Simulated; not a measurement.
# YbS (P6_3/mmc, relaxed from a wurtzite start): how the settings move a single-point run

How sensitive is a single-point run of YbS (P6_3/mmc, relaxed from a wurtzite start) to its settings? A reference run comes first, then three runs with altered input.

Computed with an electronic-structure code (reference: DFT PBE, scalar-relativistic, plane waves, PAW, unless a step's input says otherwise).

3 further runs of the same task are left out: 2 that didn't finish, 1 set aside as unsound or not needed. Runs told in other sessions of the task aren't counted.

**1. The structure to begin with**

It takes space group P6_3/mmc (No. 194, hexagonal). Conventional cell: a = 4.736 Å, b = 4.736 Å, c = 5.569 Å, α = 90.00°, β = 90.00°, γ = 120.00°. Yb (site symmetry -6m2) has 5 S at 2.73 to 2.78 Å in its first shell of neighbours. Around S (site symmetry -6m2) lie 5 Yb at 2.73 to 2.78 Å.

Structure file:

```cif
data_structure
_symmetry_space_group_name_H-M 'P6_3/mmc'
_symmetry_Int_Tables_number 194
_cell_length_a 4.7357
_cell_length_b 4.7357
_cell_length_c 5.5691
_cell_angle_alpha 90.000
_cell_angle_beta 90.000
_cell_angle_gamma 120.000
_cell_volume 108.16
loop_
_atom_site_label
_atom_site_type_symbol
_atom_site_symmetry_multiplicity
_atom_site_Wyckoff_symbol
_atom_site_fract_x
_atom_site_fract_y
_atom_site_fract_z
_atom_site_occupancy
Yb1 Yb 2 c 0.66667 0.33333 0.75000 1
S1 S 2 d 0.66667 0.33333 0.25000 1
```

**2. The reference run**

input.yaml

```yaml
crystal:
  lattice:
    - [4.7356891959, 0.0, 0.0]
    - [-2.3678445979, 4.1012271481, 0.0]
    - [0.0, 0.0, 5.5690689091]
  atoms:
    - { symbol: Yb, position: [0.6666666667, 0.3333333333, 0.0626] }
    - { symbol: Yb, position: [0.3333333333, 0.6666666667, 0.5626] }
    - { symbol: S, position: [0.6666666667, 0.3333333333, 0.5626] }
    - { symbol: S, position: [0.3333333333, 0.6666666667, 0.0626] }
basis:
  ecutwfc: 420
  ecutrho_ratio: 4
kpoints:
  mp_grid: { grid: [8, 8, 6] }
  band_path:
    path:
      - [[0.0, 0.0, 0.0], [0.5, 0.0, 0.0], [0.33333333, 0.33333333, 0.0], [0.0, 0.0, 0.0], [0.0, 0.0, 0.5], [0.5, 0.0, 0.5], [0.33333333, 0.33333333, 0.5], [0.0, 0.0, 0.5]]
      - [[0.5, 0.0, 0.5], [0.5, 0.0, 0.0]]
      - [[0.33333333, 0.33333333, 0.5], [0.33333333, 0.33333333, 0.0]]
    npoints: 14
hamiltonian:
  xc: pbe
scf:
  occupations: { method: gaussian, width: 0.05 }
  n_extra_bands: 19
output:
  forces: true
  stress: true
  eigenvalues: true
  populations: true
  hubbard: { sites: [{ species: Yb, l: f }] }
  dos: { projected: true, de: 0.02, nscf_kmesh: { grid: [12, 12, 9] } }
  bader: true
  write_density: true
  write_potential: true
  elf: true
  volumetric_format: npy
```

On the command line:

```console
$ dft run input.yaml --threads 2 --pin off --max-ram 2662MiB --backend cpu --events-out ev --progress --plain --runs-dir out
```

From the output:

```text
[...]
Basis set: ecut = 420 eV, 2089 PW (Γ), exchange–correlation on 64×64×80 points (8 copies of the dense FFT grid, shifted against one another)
[...]
k-points: 40 of 384
[...]
SCF iter   1: F=—  HF=-29401.991823 eV  |F-HF|=—  |Δ(HF+E_count)|=         —  Δρ=2.00e-3  dr2=4.97e-3  ethr=1.77e-3  ⟨swp⟩=6.5  Hψ=8848  notcnv=0  defer=143
preconditioner: auto → LDOS  [insulator: Δε(μ)=0.060 eV  Ē_g=12.831 eV  σ=0.050 eV  W_gap=0.54  n_scr=22 (ndim 8)  ℏωp=26.7 eV  f_vac=0.146  D(μ)=0.80/eV (n_scr^D=2)  ε∞_Penn≈5.3  β→1.0]
SCF iter   2: F=—  HF=-29401.981782 eV  |F-HF|=—  |Δ(HF+E_count)|=   1.00e-2  Δρ=3.77e-3  dr2=1.58e-2  ethr=8.28e-6  ⟨swp⟩=3.0  Hψ=4424  notcnv=0  defer=529
[...]
SCF iter   7: F=—  HF=-29401.979088 eV  |F-HF|=—  |Δ(HF+E_count)|=   5.92e-8  Δρ=1.59e-5  dr2=2.49e-7  ethr=1.67e-10  ⟨swp⟩=17.8  Hψ=19590  notcnv=0
SCF iter   8: F=-29401.979088 eV  HF=-29401.979088 eV  |F-HF|=8.99e-10  |Δ(HF+E_count)|=   2.36e-8  Δρ=1.07e-6  dr2=7.46e-10  ethr=1.67e-10  ⟨swp⟩=8.2  Hψ=12158  notcnv=0
[...]
SCF converged after 8 iterations
Free energy (F): -29401.979088 eV
[...]
E sigma→0 (E₀):  -29401.978566 eV
[...]
Fermi energy:    9.955603 eV
[...]
  P = ⅓ Tr σ = 0.0138 GPa (0.138 kbar)
[...]
```

Run time: 34 s. Hardware: 2 threads of Arm Neoverse V2, shared host; peak memory 0.62 GiB.

**3. Changed: ecutwfc 500 eV, ecutrho_ratio 12**

input.yaml

```yaml
crystal:
  lattice:
    - [4.735689195913, -2.886755663965e-11, 0.0]
    - [-2.367844597932, 4.101227148103, 0.0]
    - [0.0, 0.0, 5.5690689091]
  atoms:
    - { symbol: Yb, position: [0.6666666666667, 0.3333333333333, 0.0626] }
    - { symbol: Yb, position: [0.3333333333333, 0.6666666666667, 0.5626] }
    - { symbol: S, position: [0.6666666666667, 0.3333333333333, 0.5626] }
    - { symbol: S, position: [0.3333333333333, 0.6666666666667, 0.0626] }
basis:
  ecutwfc: "500 eV"
  ecutrho_ratio: 12
kpoints:
  mp_grid: { grid: [8, 8, 6] }
hamiltonian:
  xc: pbe
scf:
  occupations: { method: gaussian, width: 0.05 }
output:
  forces: true
  stress: true
```

On the command line:

```console
$ dft run input.yaml --threads 2 --pin off --max-ram 2662MiB --backend cpu --events-out ev --progress --plain --runs-dir out
```

The log of the run, cut to the lines that bear on the results:

```text
Warning: RAYON_NUM_THREADS=2 ignored (pool sized by the plan → 2); use --threads N
band count auto-derived: 36 (N_el = 60.0; filled up to band 30; 35 by the electrons, moments and atoms)
[...]
Pseudopotentials: kind: paw
Pseudopotential: Yb, paw, valence charge 24, recommended cutoff 420 eV (normal), Yb.paw
Pseudopotential: S, paw, valence charge 6, recommended cutoff 420 eV (normal), S.paw
Functional definition: PBE
[...]
Crystal: 4 atoms, lattice volume = 108.163 Å³
Basis set: ecut = 500 eV, 2727 PW (Γ), exchange–correlation on 120×120×144 points (8 copies of the dense FFT grid, shifted against one another)
Bands: 36, of which v1, the nominal top of the filled ones, is band 30 counted from 1 (29 counted from 0)
Symmetry: 24 space group operations
Space group: P63/mmc (ITA 194), of the structure as read, at distance tolerance 4.8e-5 Å
k-points: 40 of 384
[...]
SCF iter   1: F=—  HF=-29401.994462 eV  |F-HF|=—  |Δ(HF+E_count)|=         —  Δρ=2.00e-3  dr2=4.83e-3  ethr=1.77e-3  ⟨swp⟩=6.2  Hψ=5577  notcnv=0
[...]
SCF iter   9: F=-29401.982606 eV  HF=-29401.982606 eV  |F-HF|=1.40e-9  |Δ(HF+E_count)|=   2.01e-7  Δρ=2.10e-6  dr2=2.13e-9  ethr=1.67e-10  ⟨swp⟩=3.0  Hψ=6570  notcnv=0
[...]
SCF converged after 9 iterations
Free energy (F): -29401.982606 eV
[...]
E sigma→0 (E₀):  -29401.982083 eV
Entropy (-TS):   -0.001045 eV (-0.261 meV/atom)
Fermi energy:    9.954530 eV
[...]
--- Forces (eV/Å), atoms counted from 1 ---
  atom   1  Yb     0.00000000     0.00000000     0.00000000
  atom   2  Yb    -0.00000000    -0.00000000     0.00000000
  atom   3  S      0.00000000     0.00000000     0.00000000
  atom   4  S     -0.00000000    -0.00000000     0.00000000
[...]
--- Stress (GPa, compression-positive) ---
        0.016288       0.000000       0.000000
        0.000000       0.016288       0.000000
        0.000000       0.000000       0.028582
  P = ⅓ Tr σ = 0.0204 GPa (0.204 kbar)
```

It took 6.8 s on 2 threads of Arm Neoverse V2, shared host; peak memory 0.69 GiB.

Changing the cutoff and numerical grids moves the energy by -0.9 meV/atom.

**4. Changed: xc rpbe, preconditioner kerker_dos**

input.yaml

```yaml
crystal:
  lattice:
    - [4.735689195913, -2.886755663965e-11, 0.0]
    - [-2.367844597932, 4.101227148103, 0.0]
    - [0.0, 0.0, 5.5690689091]
  atoms:
    - { symbol: Yb, position: [0.6666666666667, 0.3333333333333, 0.0626] }
    - { symbol: Yb, position: [0.3333333333333, 0.6666666666667, 0.5626] }
    - { symbol: S, position: [0.6666666666667, 0.3333333333333, 0.5626] }
    - { symbol: S, position: [0.3333333333333, 0.6666666666667, 0.0626] }
basis:
  ecutwfc: 420
  ecutrho_ratio: 4
kpoints:
  mp_grid: { grid: [8, 8, 6] }
hamiltonian:
  xc: rpbe
scf:
  occupations: { method: gaussian, width: 0.05 }
  mixing: { preconditioner: kerker_dos }
output:
  forces: true
  stress: true
```

On the command line:

```console
$ dft run input.yaml --threads 2 --pin off --max-ram 2662MiB --backend cpu --events-out ev --progress --plain --runs-dir out
```

The log of the run, cut to the lines that bear on the results:

```text
Warning: RAYON_NUM_THREADS=2 ignored (pool sized by the plan → 2); use --threads N
band count auto-derived: 36 (N_el = 60.0; filled up to band 30; 35 by the electrons, moments and atoms)
[...]
[... 3 set-up lines as earlier in the session ...]
Functional definition: RPBE
[...]
Crystal: 4 atoms, lattice volume = 108.163 Å³
Basis set: ecut = 420 eV, 2089 PW (Γ), exchange–correlation on 64×64×80 points (8 copies of the dense FFT grid, shifted against one another)
Bands: 36, of which v1, the nominal top of the filled ones, is band 30 counted from 1 (29 counted from 0)
[... 2 set-up lines as earlier in the session ...]
k-points: 40 of 384
[...]
SCF iter   1: F=—  HF=-29433.150771 eV  |F-HF|=—  |Δ(HF+E_count)|=         —  Δρ=8.09e-3  dr2=6.69e-2  ethr=1.77e-3  ⟨swp⟩=7.2  Hψ=6634  notcnv=0
[...]
SCF iter   9: F=-29433.130007 eV  HF=-29433.130007 eV  |F-HF|=5.01e-9  |Δ(HF+E_count)|=   4.93e-8  Δρ=2.22e-6  dr2=2.40e-9  ethr=1.67e-10  ⟨swp⟩=4.7  Hψ=8076  notcnv=0
[...]
SCF converged after 9 iterations
Free energy (F): -29433.130007 eV
[...]
E sigma→0 (E₀):  -29433.129443 eV
Entropy (-TS):   -0.001129 eV (-0.282 meV/atom)
Fermi energy:    10.158277 eV
[...]
--- Forces (eV/Å), atoms counted from 1 ---
  atom   1  Yb     0.00000000     0.00000000     0.00000000
  atom   2  Yb    -0.00000000    -0.00000000     0.00000000
  atom   3  S      0.00000000     0.00000000     0.00000000
  atom   4  S     -0.00000000    -0.00000000     0.00000000
[...]
--- Stress (GPa, compression-positive) ---
        2.059976       0.000000       0.000000
        0.000000       2.059976       0.000000
        0.000000       0.000000       2.441730
  P = ⅓ Tr σ = 2.1872 GPa (21.872 kbar)
```

It took 4.8 s on 2 threads of Arm Neoverse V2, shared host; peak memory 0.43 GiB.

Total energies don't compare across a change of functional; the pressure goes from 0.0 to 2.2 GPa. At this fixed cell a higher pressure means that this functional prefers a larger volume than the reference.

**5. Variant: hubbard.sites [{species: Yb, l: f, u_eff: 8.0}], hubbard.double_counting fll, preconditioner resta**

input.yaml

```yaml
crystal:
  lattice:
    - [4.735689195913, -2.886755663965e-11, 0.0]
    - [-2.367844597932, 4.101227148103, 0.0]
    - [0.0, 0.0, 5.5690689091]
  atoms:
    - { symbol: Yb, position: [0.6666666666667, 0.3333333333333, 0.0626] }
    - { symbol: Yb, position: [0.3333333333333, 0.6666666666667, 0.5626] }
    - { symbol: S, position: [0.6666666666667, 0.3333333333333, 0.5626] }
    - { symbol: S, position: [0.3333333333333, 0.6666666666667, 0.0626] }
basis:
  ecutwfc: 420
  ecutrho_ratio: 4
kpoints:
  mp_grid: { grid: [8, 8, 6] }
hamiltonian:
  xc: pbe
  hubbard: { sites: [{ species: Yb, l: f, u_eff: 8.0 }], double_counting: fll }
scf:
  occupations: { method: gaussian, width: 0.05 }
  mixing: { preconditioner: resta }
output:
  forces: true
  stress: true
```

On the command line:

```console
$ dft run input.yaml --threads 2 --pin off --max-ram 2662MiB --backend cpu --events-out ev --progress --plain --runs-dir out
```

The log of the run, cut to the lines that bear on the results:

```text
Warning: RAYON_NUM_THREADS=2 ignored (pool sized by the plan → 2); use --threads N
Yb: projections on atomic orbitals take those of the free atom [Kr 4d10] 4f14 5s2 5p6 5d0 6s2, of charge +0.00 (hamiltonian.pseudopotentials.projection_atoms); the dataset's partial waves leave at most 1.5e-4 of an orbital's norm unspanned inside its sphere
S: projections on atomic orbitals take those of the free atom [Ne] 3s2 3p4, of charge +0.00 (hamiltonian.pseudopotentials.projection_atoms); the dataset's partial waves leave at most 1.6e-7 of an orbital's norm unspanned inside its sphere
band count auto-derived: 36 (N_el = 60.0; filled up to band 30; 35 by the electrons, moments and atoms)
[...]
[... 4 set-up lines as earlier in the session ...]
[...]
[... 1 set-up line as earlier in the session ...]
k-points: 40 of 384
[...]
SCF iter   1: F=—  HF=-29402.566216 eV  |F-HF|=—  |Δ(HF+E_count)|=         —  Δρ=5.27e-2  dr2=4.29e0  ethr=3.10e-3  ⟨swp⟩=6.2  Hψ=5761  notcnv=0
[...]
SCF iter  10: F=-29401.356771 eV  HF=-29401.356771 eV  |F-HF|=6.12e-8  |Δ(HF+E_count)|=   2.09e-6  Δρ=3.82e-6  dr2=1.51e-8  ethr=1.67e-10  ⟨swp⟩=6.0  Hψ=7537  notcnv=0
[...]
SCF converged after 10 iterations
Free energy (F): -29401.356771 eV
[...]
E sigma→0 (E₀):  -29401.356771 eV
Fermi energy:    9.039339 eV
[...]
--- Forces (eV/Å), atoms counted from 1 ---
  atom   1  Yb     0.00000000     0.00000000     0.00000000
  atom   2  Yb    -0.00000000    -0.00000000     0.00000000
  atom   3  S      0.00000000     0.00000000     0.00000000
  atom   4  S     -0.00000000    -0.00000000     0.00000000
[...]
--- Stress (GPa, compression-positive) ---
        2.740786       0.000000       0.000000
        0.000000       2.740786       0.000000
        0.000000       0.000000       3.414219
  P = ⅓ Tr σ = 2.9653 GPa (29.653 kbar)
Occupation matrices written to <dir>
```

Run time: 6.3 s. Hardware: 2 threads of Arm Neoverse V2, shared host; peak memory 0.54 GiB.

Changing the Hubbard U, double counting of the Hubbard term and mixing moves the energy by +155.6 meV/atom, and the pressure goes from 0.0 to 3.0 GPa and a gap of 1.87 eV opens on the mesh. Mixing only sets the path, so the shift comes from the other change. The U term adds an energy of its own, so the shift says nothing about which run is better.

**6. Comparison**

```
                                                                                                  run     ending                                                     energy change  pressure (GPa)  gap (eV)  force (eV/Å)  cycles   time
                                                                                            reference  converged                                                                 0             0.0      0.00          0.00       8   34 s
                                                                  1: ecutwfc 500 eV, ecutrho_ratio 12  converged                                                     -0.9 meV/atom             0.0      0.00          0.00       9  6.8 s
                                                                2: xc rpbe, preconditioner kerker_dos  converged                                                    not comparable             2.2      0.00          0.00       9  4.8 s
3: hubbard.sites [{species: Yb, l: f, u_eff: 8.0}], hubbard.double_counting fll, preconditioner resta  converged  +155.6 meV/atom (Hubbard term changed: no physical gain or loss)             3.0      1.87          0.00      10  6.3 s
```

Times don't compare one to one where runs were asked for different outputs or read a saved state (see the inputs); cycles may leave out searches for a lower state.

Residual by cycle in the longest SCF loop of each run; runs are numbered as in the table. The quantity is the density residual dr2, in eV.

```
cycle  reference    run 1   run 2    run 3
    1    0.00497  0.00483  0.0669     4.29
    2     0.0158   0.0447   0.664     1.03
    3     0.0303   0.0321  0.0257    0.903
    4    0.00157   0.0172  5.4e-4    0.132
    5     2.4e-5  0.00166  1.4e-4   0.0153
    6     1.4e-7   2.3e-5  5.9e-6  0.00804
    7     2.5e-7   4.5e-7  9.4e-6   4.9e-4
    8    7.5e-10   7.6e-7  1.4e-6   1.3e-5
    9          -   2.1e-9  2.4e-9   3.6e-7
   10          -        -       -   1.5e-8
```

«ecutwfc 500 eV, ecutrho_ratio 12» moves the energy by -0.9 meV/atom. A changed U is a change of model: its shifts are not errors of convergence.

Spin-orbit coupling is left out, though the cell holds Yb; it can move the gap.
